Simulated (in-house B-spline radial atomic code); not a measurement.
# Hg¹¹⁺: density, ELF and screening along the radius

How do the shells of Hg¹¹⁺ show in real space, and how much do the settings move them?

The numbers are computed with in-house B-spline radial atomic code version 1 (several methods, spin-polarised, as named in each step; spherical all-electron atom at the radial basis limit), except any that are marked as measured or tabulated.

### Step 1. What is computed

| Item | Value |
| --- | --- |
| element | mercury (Z = 80) |
| charge | +11 |
| electrons | 69 |
| configuration | [Xe] 4f14 5d1 |
| nucleus | point (non-relativistic runs) or finite (X2C runs) |

The outer shells:

[Xe] 4f14 5d1
```
[Xe] core
4f [↑↓][↑↓][↑↓][↑↓][↑↓][↑↓][↑↓]
5d [↑ ][  ][  ][  ][  ]
```

Where spins are not typed, each open shell is filled with up spins first.

### Step 2. LDA (VWN5), non-rel.

The run's settings:

```ini
Z = 80
electrons = 69.0
configuration = [Xe] 4f14 5d1
hamiltonian = nr
method = lda,vwn
spin_polarised = True
```

The run is started by

```sh
$ python run_scf.py task.json out
```

One command runs all members of the session, one after another, from task.json.

Main fields of the result record, rounded:

```text
status: converged
scf [iteration, energy, orbital gradient]:
  - [1, -18323.553566, 1.46]
  - [2, -18340.1068345, 1.59]
  - [3, -18369.0535731, 0.177]
  - [4, -18369.5658019, 0.0562]
  - [5, -18369.5916382, 0.0119]
  - [6, -18369.592861, 0.00291]
  - [7, -18369.592956, 0.000321]
  - [8, -18369.5929578, 4.15e-06]
  - [9, -18369.5929578, 2.28e-07]
energy [hartree]: {"total": -18369.5929578, "kinetic": 18363.8565528, "nuclear": -43246.9426019, "coulomb": 6846.40400811, "xc": -332.91091675}
orbitals [hartree, bohr; first row names the columns]:
  - ["name", "occ", "eps", "<r>", "<r^2>", "<1/r>", "r_max", "density_at_nucleus", "spin_orbit_zeta"]
  - ["1s up", 1.0, -2762.4164, 0.018933, 0.0004789, 79.406, 0.012566, 160560.0, "-"]
  - ["1s down", 1.0, -2762.4162, 0.018933, 0.0004789, 79.406, 0.012566, 160560.0, "-"]
  - ["2s up", 1.0, -468.68481, 0.079692, 0.0074407, 18.702, 0.068277, 17783.0, "-"]
  - ["2s down", 1.0, -468.6793, 0.079692, 0.0074407, 18.702, 0.068277, 17783.0, "-"]
  - ["2p up", 3.0, -451.26117, 0.067312, 0.0054843, 18.745, 0.052919, "-", 37.599]
  - ["2p down", 3.0, -451.25671, 0.067312, 0.0054843, 18.745, 0.052919, "-", 37.6]
  - ["3s up", 1.0, -115.9026, 0.20092, 0.045972, 7.2543, 0.18644, 3987.2, "-"]
  - ["3s down", 1.0, -115.8996, 0.20092, 0.045971, 7.2544, 0.18644, 3987.3, "-"]
  - ["3p up", 3.0, -107.63784, 0.19128, 0.042269, 7.2134, 0.17522, "-", 8.1886]
  - ["3p down", 3.0, -107.6349, 0.19127, 0.042268, 7.2135, 0.17522, "-", 8.1887]
  - ["3d up", 5.0, -92.175911, 0.16687, 0.032493, 7.149, 0.13744, "-", 1.3231]
  - ["3d down", 5.0, -92.171903, 0.16687, 0.032493, 7.149, 0.13745, "-", 1.3231]
  - ["4s up", 1.0, -30.442172, 0.44098, 0.21893, 3.1839, 0.41477, 998.31, "-"]
  - ["4s down", 1.0, -30.436893, 0.44095, 0.21889, 3.184, 0.41477, 998.32, "-"]
  - ["4p up", 3.0, -26.85413, 0.44431, 0.22389, 3.0993, 0.41353, "-", 1.9501]
  - ["4p down", 3.0, -26.848503, 0.44426, 0.22382, 3.0995, 0.41353, "-", 1.9502]
  - ["4d up", 5.0, -20.234879, 0.45026, 0.23363, 2.9228, 0.40517, "-", 0.27716]
  - ["4d down", 5.0, -20.228249, 0.45016, 0.23351, 2.9233, 0.40518, "-", 0.27723]
  - ["5s up", 1.0, -10.194408, 0.94473, 0.99335, 1.4146, 0.89272, 228.97, "-"]
  - ["5s down", 1.0, -10.157371, 0.9439, 0.99177, 1.4164, 0.89185, 229.77, "-"]
  - ["5p up", 3.0, -8.930565, 0.99455, 1.1041, 1.3323, 0.93255, "-", 0.41577]
  - ["5p down", 3.0, -8.8919068, 0.99378, 1.1026, 1.334, 0.93156, "-", 0.41719]
  - ["4f up", 7.0, -11.307145, 0.46542, 0.2583, 2.6016, 0.3595, "-", 0.047224]
  - ["4f down", 7.0, -11.298995, 0.46501, 0.25775, 2.6031, 0.35947, "-", 0.047276]
  - ["5d up", 1.0, -6.7725732, 1.1219, 1.4132, 1.1607, 1.0354, "-", 0.049383]
sum_r [bohr^k]: {"-1": 540.5868, "1": 27.35766, "2": 18.46656}
density_at_nucleus [bohr^-3]: 367106.8
spin_density_at_nucleus [bohr^-3]: -1.05701
mass_velocity [hartree]: -3476.819
darwin [hartree]: 2456.591
radius_at_0.001 [bohr]: 2.265
radius_enclosing_fraction [bohr]: {"0.5": 0.3214, "0.9": 0.8695, "0.99": 1.48}
slater [hartree]:
  F0(5p up,5p up): 0.9022
  F2(5p up,5p up): 0.49223
  F0(5p up,5p down): 0.90255
  F2(5p up,5p down): 0.4923
  F0(5p up,5d up): 0.84539
  F2(5p up,5d up): 0.45171
  G1(5p up,5d up): 0.56818
  G3(5p up,5d up): 0.36057
  F0(5p down,5p down): 0.9029
  F2(5p down,5p down): 0.49237
  F0(5p down,5d up): 0.84565
  F2(5p down,5d up): 0.45165
  F0(5d up,5d up): 0.80007
  F2(5d up,5d up): 0.43152
  F4(5d up,5d up): 0.29572
```

It took 0.42 s on 1 thread, shared host.

radius_at_0.001 is where the density falls to 0.001 electrons per bohr³.

Fields along the radius, from the same record (one point in 2):

```tsv
r (bohr)	4πr²n (1/bohr)	ELF	screened charge r·V (e)	reduced gradient s	4πr²(n↑−n↓)
0.00295	25.05	0.9986	78.42	0.4214	-0.00007
0.00444	44.76	0.9974	77.65	0.4544	-0.0001283
0.00670	71.28	0.9932	76.52	0.5068	-0.0002064
0.0101	95.54	0.9717	74.92	0.5863	-0.0002835
0.0153	102.7	0.8220	72.67	0.6774	-0.0002671
0.0230	94.94	0.4036	69.67	0.6114	0.0005796
0.0347	108.3	0.4198	65.58	0.3054	0.007611
0.0524	142.1	0.7100	60.19	0.3272	0.04238
0.0790	128.9	0.5061	53.61	0.4463	0.1270
0.119	125.0	0.4662	45.83	0.2299	0.1492
0.180	123.9	0.6733	37.15	0.3986	-0.003031
0.271	78.36	0.3014	28.57	0.2781	0.1981
0.409	89.04	0.7199	20.40	0.2943	0.2312
0.617	38.49	0.4042	15.01	0.6341	0.09553
0.931	17.09	0.5592	12.15	0.5416	1.157
1.40	4.423	0.5990	11.12	1.536	0.7261
2.12	0.1412	0.01672	11.00	7.488	0.05135
3.20	0.0003110	0.00001	11.00	78.00	0.0002210
```

### Step 3. PBE, non-rel.

The run's settings:

```ini
Z = 80
electrons = 69.0
configuration = [Xe] 4f14 5d1
hamiltonian = nr
method = pbe,pbe
spin_polarised = True
```

Main fields:

```text
status: converged
iterations: 9
energy [hartree]: {"total": -18378.1869361, "kinetic": 18374.1770358, "nuclear": -43258.0123738, "coulomb": 6847.22468234, "xc": -341.576280511}
orbitals [hartree, bohr; first row names the columns]:
  - ["name", "occ", "eps", "<r>"]
  - ["1s up", 1.0, -2764.3173, 0.018923]
  - ["1s down", 1.0, -2764.3172, 0.018923]
  - ["2s up", 1.0, -468.92575, 0.079657]
  - ["2s down", 1.0, -468.91994, 0.079657]
  - ["2p up", 3.0, -451.36232, 0.067299]
  - ["2p down", 3.0, -451.35789, 0.067299]
  - ["3s up", 1.0, -115.95421, 0.20078]
  - ["3s down", 1.0, -115.95187, 0.20078]
  - ["3p up", 3.0, -107.65088, 0.19119]
  - ["3p down", 3.0, -107.64852, 0.19119]
  - ["3d up", 5.0, -92.168728, 0.16683]
  - ["3d down", 5.0, -92.164836, 0.16683]
  - ["4s up", 1.0, -30.481668, 0.44052]
  - ["4s down", 1.0, -30.477303, 0.44051]
  - ["4p up", 3.0, -26.874937, 0.44397]
  - ["4p down", 3.0, -26.870189, 0.44394]
  - ["4d up", 5.0, -20.23535, 0.45006]
  - ["4d down", 5.0, -20.229456, 0.44998]
  - ["5s up", 1.0, -10.186451, 0.94506]
  - ["5s down", 1.0, -10.143397, 0.94404]
  - ["5p up", 3.0, -8.920136, 0.99502]
  - ["5p down", 3.0, -8.8749928, 0.99419]
  - ["4f up", 7.0, -11.290725, 0.4654]
  - ["4f down", 7.0, -11.28309, 0.46496]
  - ["5d up", 1.0, -6.7608291, 1.123]
sum_r [bohr^k]: {"-1": 540.7252, "1": 27.35518, "2": 18.46569}
```

Wall time 0.21 s (1 thread, shared host).

The record's radial tables, every 4th point:

```tsv
r (bohr)	4πr²n (1/bohr)	ELF	screened charge r·V (e)	reduced gradient s	4πr²(n↑−n↓)
0.00295	25.09	0.9987	78.42	0.4214	-0.00009
0.00671	71.46	0.9932	76.51	0.5071	-0.0002469
0.0153	102.7	0.8219	72.67	0.6777	-0.0003320
0.0347	108.3	0.4199	65.58	0.3049	0.007336
0.0791	128.8	0.5046	53.59	0.4467	0.1267
0.180	124.0	0.6738	37.14	0.3991	-0.003617
0.410	89.08	0.7211	20.36	0.2960	0.2268
0.932	17.07	0.5620	12.15	0.5395	1.163
2.12	0.1437	0.01696	11.00	7.394	0.05232
```

### Step 4. Hartree-Fock, non-rel.

The run's settings:

```ini
Z = 80
electrons = 69.0
configuration = [Xe] 4f14 5d1
hamiltonian = nr
method = hf
spin_polarised = True
```

Main fields:

```text
status: converged
iterations: 10
energy [hartree]: {"total": -18374.9215564, "kinetic": 18374.9215238, "nuclear": -43260.3167465, "coulomb": 6848.52096598, "exact_exchange": -338.0472998}
orbitals [hartree, bohr; first row names the columns]:
  - ["name", "occ", "eps", "<r>"]
  - ["1s up", 1.0, -2786.0831, 0.018922]
  - ["1s down", 1.0, -2786.0829, 0.018922]
  - ["2s up", 1.0, -478.14319, 0.079611]
  - ["2s down", 1.0, -478.13204, 0.079611]
  - ["2p up", 3.0, -459.59415, 0.067338]
  - ["2p down", 3.0, -459.58306, 0.067337]
  - ["3s up", 1.0, -120.45245, 0.20036]
  - ["3s down", 1.0, -120.44748, 0.20035]
  - ["3p up", 3.0, -111.66393, 0.19103]
  - ["3p down", 3.0, -111.65909, 0.19102]
  - ["3d up", 5.0, -95.479474, 0.16697]
  - ["3d down", 5.0, -95.469965, 0.16698]
  - ["4s up", 1.0, -32.805231, 0.43863]
  - ["4s down", 1.0, -32.794925, 0.43861]
  - ["4p up", 3.0, -28.927746, 0.44245]
  - ["4p down", 3.0, -28.915714, 0.44243]
  - ["4d up", 5.0, -21.81666, 0.44952]
  - ["4d down", 5.0, -21.797546, 0.44953]
  - ["5s up", 1.0, -10.873572, 0.95025]
  - ["5s down", 1.0, -10.786901, 0.94919]
  - ["5p up", 3.0, -9.3685701, 1.0005]
  - ["5p down", 3.0, -9.2615594, 1.0]
  - ["4f up", 7.0, -12.221199, 0.46307]
  - ["4f down", 7.0, -12.209708, 0.46248]
  - ["5d up", 1.0, -7.0900558, 1.1289]
sum_r [bohr^k]: {"-1": 540.754, "1": 27.35349, "2": 18.48586}
```

Wall time 0.38 s (1 thread, shared host).

Fields along the radius, from the same record (one point in 4):

```tsv
r (bohr)	4πr²n (1/bohr)	ELF	screened charge r·V (e)	reduced gradient s	4πr²(n↑−n↓)
0.00295	25.09	0.9987	78.42	0.4212	-0.00008
0.00672	71.58	0.9932	76.51	0.5072	-0.0002372
0.0153	102.7	0.8223	72.67	0.6780	-0.0002340
0.0348	108.5	0.4218	65.54	0.3032	0.007805
0.0793	128.5	0.5017	53.54	0.4472	0.1262
0.181	123.3	0.6725	37.02	0.4036	-0.007579
0.411	89.43	0.7234	20.30	0.2963	0.2193
0.936	16.75	0.5655	12.14	0.5392	1.167
2.13	0.1387	0.01626	11.00	7.537	0.05071
```

### Step 5. M06-L, non-rel.

Settings: those of step 4 with these lines changed.

```diff
@@ -4,3 +4,3 @@
 hamiltonian = nr
-method = hf
+method = m06l
 spin_polarised = True
```

Main fields:

```text
status: converged
iterations: 9
energy [hartree]: {"total": -18378.6303342, "kinetic": 18374.3859961, "nuclear": -43259.290608, "coulomb": 6848.39762565, "xc": -342.123347901}
orbitals [hartree, bohr; first row names the columns]:
  - ["name", "occ", "eps", "<r>"]
  - ["1s up", 1.0, -2767.1551, 0.018924]
  - ["1s down", 1.0, -2767.155, 0.018924]
  - ["2s up", 1.0, -470.6292, 0.079623]
  - ["2s down", 1.0, -470.62037, 0.079622]
  - ["2p up", 3.0, -452.63744, 0.06732]
  - ["2p down", 3.0, -452.63109, 0.06732]
  - ["3s up", 1.0, -116.82168, 0.20042]
  - ["3s down", 1.0, -116.8199, 0.20041]
  - ["3p up", 3.0, -108.32666, 0.19105]
  - ["3p down", 3.0, -108.32431, 0.19105]
  - ["3d up", 5.0, -92.609076, 0.16692]
  - ["3d down", 5.0, -92.603537, 0.16692]
  - ["4s up", 1.0, -30.981377, 0.43912]
  - ["4s down", 1.0, -30.97837, 0.43917]
  - ["4p up", 3.0, -27.254938, 0.44307]
  - ["4p down", 3.0, -27.251206, 0.44311]
  - ["4d up", 5.0, -20.449828, 0.44975]
  - ["4d down", 5.0, -20.444225, 0.44974]
  - ["5s up", 1.0, -10.239091, 0.94532]
  - ["5s down", 1.0, -10.180953, 0.94412]
  - ["5p up", 3.0, -8.9393425, 0.99521]
  - ["5p down", 3.0, -8.8798111, 0.99495]
  - ["4f up", 7.0, -11.352796, 0.46489]
  - ["4f down", 7.0, -11.344789, 0.46446]
  - ["5d up", 1.0, -6.7317302, 1.1213]
sum_r [bohr^k]: {"-1": 540.7411, "1": 27.33835, "2": 18.43005}
```

Wall time 0.38 s (1 thread, shared host).

Meta-GGA runs start from a PBE run whose iterations are not counted.

The record's radial tables, every 4th point:

```tsv
r (bohr)	4πr²n (1/bohr)	ELF	screened charge r·V (e)	reduced gradient s	4πr²(n↑−n↓)
0.00295	25.09	0.9987	78.42	0.4206	-0.0001020
0.00670	71.39	0.9932	76.52	0.5072	-0.0002827
0.0153	102.8	0.8223	72.67	0.6781	-0.0002777
0.0347	108.3	0.4193	65.58	0.3044	0.007694
0.0790	128.8	0.5056	53.61	0.4485	0.1269
0.180	124.2	0.6758	37.14	0.3995	-0.001880
0.409	89.57	0.7218	20.38	0.2918	0.2368
0.931	17.05	0.5615	12.15	0.5382	1.188
2.12	0.1279	0.01366	11.00	7.743	0.04562
```

### Step 6. LDA (VWN5), X2C

The run's settings:

```ini
Z = 80
electrons = 69.0
configuration = [Xe] 4f14 5d1
hamiltonian = x2c
method = lda,vwn
spin_polarised = True
nucleus = fermi
rms_radius = 5.4648
mass_number = 202
atomic_mass = 201.970643604
speed_of_light = 137.035999084
```

Main fields:

```text
status: converged
iterations: 9
energy [hartree]: {"total": -19579.8215583, "kinetic": 22595.4084612, "nuclear": -48926.6079253, "coulomb": 7110.2337036, "xc": -358.855797873}
orbitals [hartree, bohr; first row names the columns]:
  - ["name", "occ", "eps", "<r>"]
  - ["1s up", 1.0, -3049.2106, 0.015753]
  - ["1s down", 1.0, -3049.2105, 0.015753]
  - ["2s up", 1.0, -546.49504, 0.069108]
  - ["2s down", 1.0, -546.48992, 0.069107]
  - ["2p up", 3.0, -474.80203, 0.062646]
  - ["2p down", 3.0, -474.79772, 0.062645]
  - ["3s up", 1.0, -135.25542, 0.18026]
  - ["3s down", 1.0, -135.25276, 0.18026]
  - ["3p up", 3.0, -114.41415, 0.18131]
  - ["3p down", 3.0, -114.41134, 0.18131]
  - ["3d up", 5.0, -91.417495, 0.16495]
  - ["3d down", 5.0, -91.413527, 0.16495]
  - ["4s up", 1.0, -35.34219, 0.39921]
  - ["4s down", 1.0, -35.336951, 0.39921]
  - ["4p up", 3.0, -28.453002, 0.42412]
  - ["4p down", 3.0, -28.44766, 0.4241]
  - ["4d up", 5.0, -20.001183, 0.44801]
  - ["4d down", 5.0, -19.994803, 0.44791]
  - ["5s up", 1.0, -11.248232, 0.86782]
  - ["5s down", 1.0, -11.215307, 0.86673]
  - ["5p up", 3.0, -9.217803, 0.96167]
  - ["5p down", 3.0, -9.1795189, 0.96052]
  - ["4f up", 7.0, -10.734215, 0.4757]
  - ["4f down", 7.0, -10.725884, 0.47521]
  - ["5d up", 1.0, -6.6917259, 1.1281]
sum_r [bohr^k]: {"-1": 636.0348, "1": 26.75179, "2": 17.65953}
```

Run time: 0.29 s. Hardware: 1 thread, shared host.

Fields along the radius, from the same record (one point in 4):

```tsv
r (bohr)	4πr²n (1/bohr)	ELF	screened charge r·V (e)	reduced gradient s	4πr²(n↑−n↓)
0.00295	60.57	0.9987	78.19	0.7053	-0.0002374
0.00672	107.7	0.9880	76.13	0.6752	-0.0004053
0.0153	105.4	0.6240	72.18	0.7513	-0.0004295
0.0348	126.4	0.5600	64.90	0.2808	0.009050
0.0793	120.8	0.4000	52.97	0.4504	0.1330
0.180	120.0	0.6498	36.72	0.4455	-0.005209
0.411	87.47	0.7140	20.08	0.3221	0.2145
0.936	17.09	0.5891	11.99	0.6099	1.151
2.13	0.1101	0.009048	11.00	8.060	0.05230
```

### Step 7. The runs side by side

| run | total energy (hartree) | highest level (eV) | radius holding 50 / 90 / 99 % (bohr) | radius at n = 0.001 (bohr) | ELF minima on the full grid (bohr) |
| --- | --- | --- | --- | --- | --- |
| LDA (VWN5), non-rel. | -18369.5930 | -184.29 | 0.321 / 0.870 / 1.48 | 2.27 | 0.028, 0.097, 0.27, 0.76 |
| PBE, non-rel. | -18378.1869 | -183.97 | 0.322 / 0.870 / 1.48 | 2.27 | 0.028, 0.097, 0.27, 0.76 |
| Hartree-Fock, non-rel. | -18374.9216 | -192.93 | 0.322 / 0.870 / 1.48 | 2.27 | 0.028, 0.097, 0.27, 0.76 |
| M06-L, non-rel. | -18378.6303 | -183.18 | 0.322 / 0.869 / 1.48 | 2.25 | 0.028, 0.097, 0.27, 0.76 |
| LDA (VWN5), X2C | -19579.8216 | -182.09 | 0.316 / 0.847 / 1.44 | 2.24 | 0.023, 0.097, 0.27, 0.76 |

In the first run ELF has 4 minima on the grid, which mark the borders between shells. On the record's full grid the screened charge (r times the electrostatic potential) falls from 79.9 near the nucleus to 11.00 at 3.9 bohr; far out it tends to the net charge, 11. The radius that holds 99 % of the electrons runs from 1.44 bohr (LDA (VWN5), X2C) to 1.48 bohr (Hartree-Fock, non-rel.). The grid is coarse (about 23 % a step), so the places of minima are rough. For X2C runs ELF uses the non-relativistic kinetic energy density, and the fields carry no picture-change correction.

Members of this set that are not shown: 4 used exact exchange with fractional occupations of an open shell, which is unsound here.
